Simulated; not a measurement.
# TeI2: the cost of one run

Program: an electronic-structure code. Level of theory: DFT PBE, scalar-relativistic, plane waves, PAW. These are calculated values, not measurements.

1 further run of the same task is left out (it didn't finish).

### 1 The starting structure

The structure is hexagonal, space group P6_3/mmc (No. 194). Conventional cell: a = 4.554 Å, b = 4.554 Å, c = 17.715 Å, α = 90.00°, β = 90.00°, γ = 120.00°. Te (site symmetry -6m2) has 6 I at 3.41 Å as nearest neighbours. Around I (site symmetry 3m) lie 3 Te at 3.41 Å.

As a file:

```xyz
6
Lattice="4.5544 0.0000 0.0000 -2.2772 3.9443 0.0000 0.0000 0.0000 17.7149" Properties=species:S:1:pos:R:3 pbc="T T T"
Te    0.0000    2.6295    4.4287
Te    2.2772    1.3148   13.2862
I     0.0000    2.6295   11.1161
I     2.2772    1.3148    2.2587
I     0.0000    2.6295   15.4563
I     2.2772    1.3148    6.5988
```

This is candidate A: 2H molybdenite type (P6_3/mmc, No. 194).

(A quick probe on a coarse mesh, which set the mesh and smearing, is not shown.)

### 3 The relaxation (candidate A)

Input file input.yaml:

```yaml
crystal:
  lattice:
    - [4.5544496516, 0.0, 0.0]
    - [-2.2772248258, 3.9442690986, 0.0]
    - [0.0, 0.0, 17.7149415041]
  atoms:
    - { symbol: Te, position: [0.3333333333, 0.6666666667, 0.25] }
    - { symbol: Te, position: [0.6666666667, 0.3333333333, 0.75] }
    - { symbol: I, position: [0.3333333333, 0.6666666667, 0.6275] }
    - { symbol: I, position: [0.6666666667, 0.3333333333, 0.1275] }
    - { symbol: I, position: [0.3333333333, 0.6666666667, 0.8725] }
    - { symbol: I, position: [0.6666666667, 0.3333333333, 0.3725] }
basis:
  ecutwfc: 420
kpoints:
  mp_grid: { grid: [12, 12, 2] }
hamiltonian:
  xc: pbe
scf:
  occupations: { method: gaussian, width: 0.1 }
output:
  forces: true
  stress: true
  eigenvalues: true
relax:
  adjacent_minimum: "off"
  f_tol: 0.01
  max_steps: 80
  cell: { stress_tol: 0.05 }
```

Command:

```
dft run input.yaml --threads 1 --pin off --max-ram 2560MiB --backend cpu --events-out ev --progress --plain --runs-dir out
```

Q: Estimate wall time and peak memory on 1 thread of Intel Xeon Platinum 8375C at 2.90GHz (Ice Lake), shared host.

About 7.9 min, with a peak of 0.89 GiB.
